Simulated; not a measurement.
**BaWO4: the band gap up the ladder of functionals**

One table from this session's results is given with a row withheld; the runs are named, their logs left out.

The runs shown are made with an electronic-structure code. PAW datasets, plane waves. Spin-unpolarised throughout; all numbers are computed.

## The cell

The cell was relaxed beforehand with r2SCAN.

Space group I4_1/a (No. 88), tetragonal; conventional cell a = 5.644 Å, c = 12.685 Å, 16.83 Å³ an atom. Near Ba stand 8 O at 2.75–2.79 Å; near W stand 4 O at 1.78 Å; near O stand 1 W at 1.78 Å.

Coordinates:

Space group I4_1/a:1 (No. 88). a = 5.644 Å, b = 5.644 Å, c = 12.685 Å, α = 90.00°, β = 90.00°, γ = 90.00°
```
atom  site  symmetry       x       y       z
  Ba    4b      -4..  0.5000  0.0000  0.2500
   W    4a      -4..  0.0000  0.5000  0.2500
   O   16f         1  0.6250  0.7304  0.4214
```

Set-up of the first run:

input.yaml

```yaml
crystal:
  lattice:
    - [-2.8217502061, 2.8217502061, 6.3425245466]
    - [2.8217502061, -2.8217502061, 6.3425245466]
    - [2.8217502061, 2.8217502061, -6.3425245466]
  atoms:
    - { symbol: Ba, position: [0.25, 0.75, 0.5] }
    - { symbol: Ba, position: [0.5, 0.5, 0.0] }
    - { symbol: W, position: [0.75, 0.25, 0.5] }
    - { symbol: W, position: [0.0, 0.0, 0.0] }
    - { symbol: O, position: [0.1517936266, 0.0464262312, 0.3553751528] }
    - { symbol: O, position: [0.6910510784, 0.7964184738, 0.6446248472] }
    - { symbol: O, position: [0.0589489216, 0.4535815262, 0.8553751528] }
    - { symbol: O, position: [0.5464184738, 0.4017936266, 0.6053673954] }
    - { symbol: O, position: [0.2035815262, 0.8482063734, 0.8946326046] }
    - { symbol: O, position: [0.9535737688, 0.3089489216, 0.1053673954] }
    - { symbol: O, position: [0.7964262312, 0.9410510784, 0.3946326046] }
    - { symbol: O, position: [0.5982063734, 0.2035737688, 0.1446248472] }
kpoints:
  mp_grid: { grid: [6, 6, 6] }
  band_path:
    path:
      - [[0.0, 0.0, 0.0], [-9.432903198961e-18, 9.432903198961e-18, 0.5], [0.25, 0.25, 0.25], [-1.04435343369e-17, 0.5, 1.04435343369e-17], [0.0, 0.0, 0.0], [0.5, 0.5, -0.5], [0.2994826359093, 0.7005173640907, -0.2994826359093]]
      - [[-0.2994826359093, 0.2994826359093, 0.2994826359093], [0.0, 0.0, 0.0]]
      - [[-9.432903198961e-18, 9.432903198961e-18, 0.5], [-0.09896527181863, 0.09896527181863, 0.5]]
      - [[0.5, 0.5, -0.09896527181863], [0.5, 0.5, -0.5]]
    npoints: 10
hamiltonian:
  xc: pbe
scf:
  occupations: { method: fermi_dirac, width: 0.02 }
  n_extra_bands: 7
output:
  forces: true
  stress: true
  eigenvalues: true
```

On the command line:

```bash
> dft run input.yaml --threads 4 --pin off --max-ram 7372MiB --backend cpu --events-out ev --progress --plain --runs-dir out
```

Among the steps run: PBE bands along the symmetry lines; r2SCAN at the same geometry; HSE06; PBE+SOC; PBE0; LDA; DDH-PBE0 at the same geometry; LC-ωPBE at the same geometry.

One of the session's tables, all rows but one given; the rest of the session is left out.

```
   level  gap (eV)
     PBE         ?
  r2SCAN      5.25
   HSE06      6.34
 PBE+SOC      4.77
    PBE0      7.11
     LDA      4.70
DDH-PBE0      7.51
 LC-ωPBE     11.96
```

Q: Estimate the row for PBE from the others.

**Answer.** gap (eV): 4.82. In the column «gap (eV)» it lies between PBE+SOC (4.77) and r2SCAN (5.25).

Meshes: PBE 6×6×6, r2SCAN 6×6×6, HSE06 4×4×4, PBE+SOC 6×6×6, PBE0 4×4×4, LDA 6×6×6, DDH-PBE0 4×4×4, LC-ωPBE 4×4×4.

To keep in mind: Warnings in the runs' records: stress exchange threshold loose, stress scf threshold loose.

Time and hardware: 8 timed runs behind this (inputs of 12 atoms) took 4.4 s to 4.3 min of wall time each (median 58 s), on 4 threads of AMD EPYC 9R45 (Zen 5). Of these: LDA single point, 4.4 s; PBE band structure, 6.4 s; r2SCAN single point, 9 s; LC-wPBE single point, 78 s; HSE06 single point, 3.2 min; PBE0 single point, 3.3 min. The times give a sense of scale, and aren't a controlled comparison. The hosts were shared with other jobs. The program was a development build.
